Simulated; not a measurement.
# W (hcp): from the first guess to the electronic structure, part 3 of 3

Aim: bring W (hcp) to zero pressure, then compute its bands, density of states and charges.

unnamed code; DFT HSE06, scalar-relativistic, plane waves, PAW (the target; the first runs use scalar-relativistic PBE).

**8. A single point with the electronic structure**

This is W in the hcp structure; at room conditions it is bcc.

File input.yaml:

```yaml
crystal:
  lattice:
    - [2.7451535182, 0.0, 0.0]
    - [-1.3725767591, 2.3773726841, 0.0]
    - [0.0, 0.0, 4.9806988096]
  atoms:
    - { symbol: W, position: [0.3333333333, 0.6666666667, 0.75] }
    - { symbol: W, position: [0.6666666667, 0.3333333333, 0.25] }
basis:
  ecutwfc: 420
  ecutrho_ratio: 4
kpoints:
  mp_grid: { grid: [8, 8, 4] }
  band_path:
    path:
      - [[0.0, 0.0, 0.0], [0.5, 0.0, 0.0], [0.33333333, 0.33333333, 0.0], [0.0, 0.0, 0.0], [0.0, 0.0, 0.5], [0.5, 0.0, 0.5], [0.33333333, 0.33333333, 0.5], [0.0, 0.0, 0.5]]
      - [[0.5, 0.0, 0.5], [0.5, 0.0, 0.0]]
      - [[0.33333333, 0.33333333, 0.5], [0.33333333, 0.33333333, 0.0]]
    npoints: 4
hamiltonian:
  xc: hse06
scf:
  occupations: { method: gaussian, width: 0.05 }
  n_extra_bands: 8
output:
  forces: true
  stress: true
  eigenvalues: true
  populations: true
  dos: { projected: true, de: 0.02 }
  bader: false
```

Log:

```text
Warning: output.stress: scf.convergence.dr2_threshold = 1e-7 eV (the SCF's general default) is looser than the 2e-10 eV advised for a printed stress (1e-10 eV for each atom of the cell: 2). What an SCF threshold leaves in a stress goes as its square root, and in the free energy as the threshold itself, and one threshold admits the most on a small cell: of the crystals measured, under no hybrid functional and no lock of the moments, on runs that ended without the residual-converged pass, on stresses that held no estimate of that error, the worst erred by over 100 MPa in a component at 1e-7 eV an atom and by under 5 at 1e-10. Set scf.convergence.dr2_threshold to 2e-10 eV or tighter. The threshold is an SCF's pass mark: one that does not reach it within its budget of iterations ends unconverged, or closes short of it on a stop that the run arms, and scf.convergence.dr2_threshold's page says what that costs each kind of run
Warning: output.stress: scf.exx.energy_threshold = 1e-6 eV is looser than the 2e-8 eV advised for a stress under a hybrid functional (1e-8 eV for each atom of the cell: 2). Every SCF of the exchange loop can meet its threshold on dr2 while the loop round them stops early: no threshold on dr2 bounds what that leaves in the stress. Set scf.exx.energy_threshold to 2e-8 eV or tighter. The threshold is the loop's pass mark: a loop that does not reach it within its budget of cycles ends unconverged, and scf.exx.energy_threshold's page has the law
Warning: RAYON_NUM_THREADS=4 ignored (pool sized by the plan → 4); use --threads N
scf.n_extra_bands = 8 over 14 filled bands (N_el = 28.0): the run solves 22 bands
Engine: dft, aarch64-unknown-linux-gnu
Pseudopotentials: kind: paw
Pseudopotential: W, paw, valence charge 14, recommended cutoff 420 eV (normal), W.paw
Functional definition: HSE06
  parameter a = 0.25
  parameter omega = 0.11/bohr
  exchange = pbe_x - a*pbe_x_sr(omega) + a*exact_x_sr(omega)
  correlation = pbe_c
Crystal: 2 atoms, lattice volume = 32.505 Å³
Basis set: ecut = 420 eV, 659 PW (Γ), exchange–correlation on 40×40×72 points (8 copies of the dense FFT grid, shifted against one another)
Bands: 22, of which v1, the nominal top of the filled ones, is band 14 counted from 1 (13 counted from 0)
Symmetry: 24 space group operations
Space group: P63/mmc (ITA 194), of the structure as read, at distance tolerance 3.2e-5 Å
k-points: 30 of 256
Non-local potential: W, projectors of the file, l = 0: 3, l = 1: 2, l = 2: 2, l = 3: 1
PAW form: soft (Blöchl's): semilocal exchange-correlation on the pseudo side does not see the compensation charge
PAW frozen core: W, regenerated for the run's functional, and the local potential with it (the file was generated under x = pbe(κ = 0.804, μ = 0.2195149727645171), c = pbe(β = 0.06672455060314922))
PAW one-centre angular grid: W, 590 points (default); XC on 64 Gauss nodes
Initial density: superposition of atomic densities (neutral atoms: chi_scale 0, normalization atom), corrected by the library's trained network
Initial wavefunctions: pseudopotential atomic-orbital guess
Functional: x = pbe(κ = 0.804, μ = 0.2195149727645171), c = pbe(β = 0.06672455060314922), warm-up for x = pbe(κ = 0.804, μ = 0.2195149727645171) + 0.25 (exact − pbe) at short range (hse, ω = 0.20786987370883472 Å⁻¹), c = pbe(β = 0.06672455060314922); HSE06 as pw.x's `hse` composes it (authors' and Libxc's form: `xc: wpbeh`)
SCF iter   1: F=—  HF=-20768.628754 eV  |F-HF|=—  |Δ(HF+E_count)|=         —  Δρ=8.19e-3  dr2=1.30e-2  ethr=1.77e-3  ⟨swp⟩=6.6  Hψ=2565  notcnv=0
preconditioner: auto → none  [insulator: Δε(μ)=0.079 eV  Ē_g=8.673 eV  σ=0.050 eV  W_gap=0.63  n_scr=10 (ndim 8)  ℏωp=22.6 eV  f_vac=0.000  D(μ)=2.08/eV (n_scr^D=22)]
SCF iter   2: F=—  HF=-20768.626108 eV  |F-HF|=—  |Δ(HF+E_count)|=   2.65e-3  Δρ=3.65e-3  dr2=2.34e-3  ethr=4.64e-5  ⟨swp⟩=2.1  Hψ=1154  notcnv=0
iter 3 solved again at ethr=7.27e-8 eV; its pass at ethr=8.35e-6 eV (dr2=2.04e-5 eV) is discarded
SCF iter   3: F=—  HF=-20768.625815 eV  |F-HF|=—  |Δ(HF+E_count)|=   2.94e-4  Δρ=3.51e-4  dr2=2.07e-5  ethr=7.27e-8  ⟨swp⟩=3.0  Hψ=2546  notcnv=0
SCF iter   4: F=—  HF=-20768.625818 eV  |F-HF|=—  |Δ(HF+E_count)|=   2.75e-6  Δρ=4.90e-5  dr2=3.99e-7  ethr=7.27e-8  ⟨swp⟩=2.3  Hψ=1107  notcnv=0
SCF iter   5: F=—  HF=-20768.625818 eV  |F-HF|=—  |Δ(HF+E_count)|=   1.67e-8  Δρ=1.22e-5  dr2=1.36e-8  ethr=1.42e-9  ⟨swp⟩=3.0  Hψ=1282  notcnv=0
SCF iter   6: F=-20768.625818 eV  HF=-20768.625818 eV  |F-HF|=9.82e-11  |Δ(HF+E_count)|=   9.08e-9  Δρ=1.73e-6  dr2=3.13e-10  ethr=4.87e-11  ⟨swp⟩=2.5  Hψ=1112  notcnv=0
SCF 1 converged in 6 iterations: F = -20768.625818 eV  dr2 = 3.13e-10
Initial density: handed on by an earlier stage of this run
Initial wavefunctions: those handed on with the density
Functional: x = pbe(κ = 0.804, μ = 0.2195149727645171) + 0.25 (exact − pbe) at short range (hse, ω = 0.20786987370883472 Å⁻¹), c = pbe(β = 0.06672455060314922); HSE06 as pw.x's `hse` composes it (authors' and Libxc's form: `xc: wpbeh`)
Exchange kernel: α = 0.2500, screened, ω = 0.2079 Å⁻¹, Wigner–Seitz truncation, v(0) = 1045.8650 eV·Å³, q-mesh 8×8×4, nearest image of the exchange supercell L = 19.92 Å, pair-density grid 15×15×24, without the augmentation charges, whose exchange is taken in its separable form by FFT convolution over the k-point mesh (sized by the pseudopotential files, 16×16×36 at the most), smooth part of the exact exchange by density-matrix convolution
Frozen-core exchange: fock
iter 1 solved again at ethr=1.22e-4 eV; its pass at ethr=1.00e-1 eV (dr2=3.41e-2 eV) is discarded
SCF iter   1: F=—  HF=-20770.197055 eV  |F-HF|=—  |Δ(HF+E_count)|=         —  Δρ=1.05e-2  dr2=4.01e-2  ethr=1.22e-4  ⟨swp⟩=3.4  Hψ=2729  notcnv=0
preconditioner: auto → none  [insulator: Δε(μ)=0.143 eV  Ē_g=9.832 eV  σ=0.050 eV  W_gap=0.79  n_scr=10 (ndim 8)  ℏωp=22.6 eV  f_vac=0.000  D(μ)=1.90/eV (n_scr^D=22)]
SCF iter   2: F=—  HF=-20770.198909 eV  |F-HF|=—  |Δ(HF+E_count)|=   1.85e-3  Δρ=4.14e-3  dr2=5.07e-3  ethr=1.22e-4  ⟨swp⟩=2.8  Hψ=1384  notcnv=0
SCF iter   3: F=—  HF=-20770.199966 eV  |F-HF|=—  |Δ(HF+E_count)|=   1.06e-3  Δρ=1.56e-3  dr2=5.08e-4  ethr=1.21e-5  ⟨swp⟩=3.0  Hψ=1369  notcnv=0
SCF iter   4: F=-20770.200362 eV  HF=-20770.200366 eV  |F-HF|=4.19e-6  |Δ(HF+E_count)|=   4.00e-4  Δρ=2.02e-4  dr2=1.04e-5  ethr=9.09e-7  ⟨swp⟩=2.8  Hψ=1178  notcnv=0
SCF 2 stopped early in 4 iterations: F = -20770.200362 eV  dr2 = 1.04e-5
hybrid outer 1: dexx = +2.668e-2 eV, tail = 4.26e-5 eV
Exchange kernel: α = 0.2500, screened, ω = 0.2079 Å⁻¹, Wigner–Seitz truncation, v(0) = 1045.8650 eV·Å³, q-mesh 8×8×4, nearest image of the exchange supercell L = 19.92 Å, pair-density grid 15×15×24, without the augmentation charges, whose exchange is taken in its separable form by FFT convolution over the k-point mesh (sized by the pseudopotential files, 16×16×36 at the most), smooth part of the exact exchange by density-matrix convolution
Frozen-core exchange: fock
SCF iter   1: F=—  HF=-20770.200302 eV  |F-HF|=—  |Δ(HF+E_count)|=         —  Δρ=1.25e-4  dr2=2.98e-6  ethr=7.61e-7  ⟨swp⟩=4.5  Hψ=1652  notcnv=0
preconditioner: auto → none  [insulator: Δε(μ)=0.091 eV  Ē_g=9.808 eV  σ=0.050 eV  W_gap=0.78  n_scr=10 (ndim 8)  ℏωp=22.6 eV  f_vac=0.000  D(μ)=0.86/eV (n_scr^D=2)]
SCF iter   2: F=—  HF=-20770.200301 eV  |F-HF|=—  |Δ(HF+E_count)|=   8.56e-7  Δρ=5.35e-5  dr2=3.38e-7  ethr=1.03e-8  ⟨swp⟩=3.0  Hψ=1258  notcnv=0
SCF iter   3: F=—  HF=-20770.200301 eV  |F-HF|=—  |Δ(HF+E_count)|=   7.95e-8  Δρ=1.15e-5  dr2=2.51e-8  ethr=1.17e-9  ⟨swp⟩=3.2  Hψ=1576  notcnv=0
SCF iter   4: F=-20770.200301 eV  HF=-20770.200301 eV  |F-HF|=2.61e-9  |Δ(HF+E_count)|=   9.10e-9  Δρ=3.76e-6  dr2=3.05e-9  ethr=8.92e-11  ⟨swp⟩=3.2  Hψ=1539  notcnv=0  defer=2
SCF 3 converged in 4 iterations: F = -20770.200301 eV  dr2 = 3.05e-9
  Residual-converged pass: ⟨swp⟩=3.0  Hψ=1187  notcnv=0  max |occ|·‖R‖ = 2.3e-6 eV (tolerance 2.4e-6 eV)  dr2=3.15e-9  dr2_onsite=3.40e-10  max |Δocc| = 1.0e-12
hybrid outer 2: dexx = +8.508e-7 eV, tail = 1.46e-8 eV, Δε = 4.76e-3 eV (about 1.25e-4 eV left of the loop's levels)
NSCF: frozen V_eff on 39 k-points
hybrid SCF converged: 2 outer / 8 inner (+6 warm-up), last move |dexx| = 8.51e-7 eV, tail = 1.46e-8 eV
Stability not checked: this state was not tested for a lower state beside it, because the functional holds exact exchange (a hybrid, or Hartree-Fock), whose exchange loop this test does not read (fock_operator; see scf.lower_state_search)
Free energy (F): -20770.200301 eV
Frozen-core exchange: fock
Harris-Foulkes:  -20770.200301 eV  (|F-HF|=2.61e-9)
Internal energy: -20770.199245 eV  (E = F + TS)
E sigma→0 (E₀):  -20770.199773 eV
Entropy (-TS):   -0.001056 eV (-0.528 meV/atom)
Fermi energy:    21.578251 eV
--- Per-component energies (eV) ---
  E_band       = -234.268234
  E_kinetic    = 897.050714
  E_local      = -1234.465039  (includes V_loc(G=0)·N_el)
  E_nonlocal   = 3.027664
  E_hartree    = 440.569268
  E_xc         = -424.033309
  E_vxc        = -378.120033  (∫ρ·V_xc dr)
  E_exx        = -80.711080  (= α·E_x^exact, valence–valence)
  E_paw        = -17153.266609  (= ΣΔE_a)
  E_vpaw       = -241.479976  (= ΣTr[D̂ρ^β])
  E_aug_tail   = -0.000118  (compensation charges beyond the density's cutoff)
  E_ewald      = -3212.525058
  E_core_change = -5.845677  (= ΣΔE_core)
  E_smearing   = -0.001056  (= −TS)
  E_closure    = -0.000001  (closes the sum)
  Σ components = -20770.200301   (vs F -20770.200301, Δ=3.64e-12)
--- Forces (eV/Å), atoms counted from 1 ---
  atom   1  W      0.00000000    -0.00000000    -0.00000000
  atom   2  W      0.00000000     0.00000000     0.00000000
  max |Σ_I F_I| component: 3.70e-17 eV/Å
--- Stress (GPa, compression-positive) ---
       -0.031824       0.000000      -0.000000
        0.000000      -0.031824       0.000000
       -0.000000       0.000000       0.018326
  P = ⅓ Tr σ = -0.0151 GPa (-0.151 kbar)
--- Band table (eV; the first three rows and the last of 30) ---
  k-point 0: bands = ["-56.2062", "-56.1232", "-19.6632", "-18.5845", "-18.2923", "-18.2923", "-18.2068", "-18.2068", "11.1319", "14.5246", "19.1213", "20.5751", "21.1135", "21.1135", "21.7201", "21.7201", "24.4184", "24.4184", "26.7232", "26.7232", "31.1706", "35.6521"]
  k-point 1: bands = ["-56.1941", "-56.1354", "-19.5134", "-18.7516", "-18.2797", "-18.2797", "-18.2191", "-18.2191", "11.7614", "14.3124", "18.8754", "19.5394", "21.0833", "21.0833", "21.5197", "21.5197", "24.9140", "24.9140", "26.5791", "26.5791", "33.0707", "34.7049"]
  k-point 2: bands = ["-56.1648", "-56.1648", "-19.1411", "-19.1411", "-18.2493", "-18.2493", "-18.2493", "-18.2493", "13.2367", "13.2367", "18.6503", "18.6503", "21.1961", "21.1961", "21.1961", "21.1961", "25.9071", "25.9071", "25.9071", "25.9071", "34.9541", "34.9541"]
  k-point 29: bands = ["-56.0135", "-56.0135", "-19.5093", "-19.5093", "-19.1039", "-19.1039", "-18.7225", "-18.7225", "16.9406", "16.9406", "18.4738", "18.4738", "19.7165", "19.7165", "22.6142", "22.6142", "26.5558", "26.5558", "31.3621", "31.3621", "32.8432", "32.8432"]
--- Löwdin populations: 2 sites ---
  site symbol       q [e]
     0      W     13.8390
     1      W     13.8390
  spilling = 0.011503 (of n_electrons = 28.000000)
```

Wall time 62 s (4 threads of an Arm CPU, shared host); peak memory 1.1 GiB.

This gives: volume 16.253 Å³/atom, pressure -0.02 GPa, a metal on this mesh.

Levels next to the Fermi level at the named points, in eV from the Fermi level:

```tsv
point	filled	empty
Γ	-1.00 -0.47 -0.47	0.14 0.14 2.84
M	-1.72 -1.27 -0.80	0.26 5.45 6.62
K	-2.97 -1.89 -1.89	0.08 3.47 3.47
A	-0.38 -0.38 -0.38	4.33 4.33 4.33
L	-6.36 -4.27 -4.27	1.13 1.13 2.28
H	-3.38 -1.87 -1.87	0.72 0.72 4.92
```

Bands that cross the Fermi level on the path (counted from 0), with the number of crossings: 12: 3, 13: 5, 14: 7, 15: 3.

Counts of states by energy window, in eV from the Fermi level:

```tsv
from	to	total	W 5d	W 6s
-7	-6	0.89	0.48	0.38
-6	-5	1.63	1.26	0.33
-5	-4	1.49	1.33	0.12
-4	-3	2.07	1.93	0.07
-3	-2	1.35	1.20	0.08
-2	-1	2.31	2.04	0.14
-1	0	1.64	1.36	0.14
0	1	1.51	1.36	0.06
1	2	1.46	1.37	0.03
2	3	1.23	1.17	0.03
3	4	1.47	1.37	0.06
4	5	1.83	1.66	0.10
5	6	1.82	1.64	0.11
```

The projection uses the shells of the potentials' files: it has no valence p orbitals on W, so such weight is missing from the shares.

**9. Outcome**

What follows sums up all 3 parts. Changes of volume or cell count from the first structure of part 1.

| quantity | value |
| --- | --- |
| space group | P6_3/mmc (No. 194) |
| conventional cell | a = 2.745 Å, b = 2.745 Å, c = 4.981 Å, α = 90.00°, β = 90.00°, γ = 120.00° |
| volume | 16.253 Å³/atom |
| pressure | -0.02 GPa |
| gap | none (metal) |
| states at the Fermi level | about 1 per eV per cell |

What this shows: From the first run shown, the volume went from 15.78 to 16.25 Å³/atom (+3.0 %) in 5 runs, where the pressure is zero within 0.02 GPa. HSE06 puts the volume about 1 % below the PBE estimate. Bands cross the Fermi level, so it is a metal at this level; the largest share of the states at the Fermi level is W 5d (91 % of the projected weight). Spin–orbit coupling is left out, though the cell holds W; in elements this heavy it can shift levels and gaps by tenths of an eV. The program warned that the SCF threshold is loose for the stress of this hybrid run. For a metal under a hybrid functional this mesh is coarse.
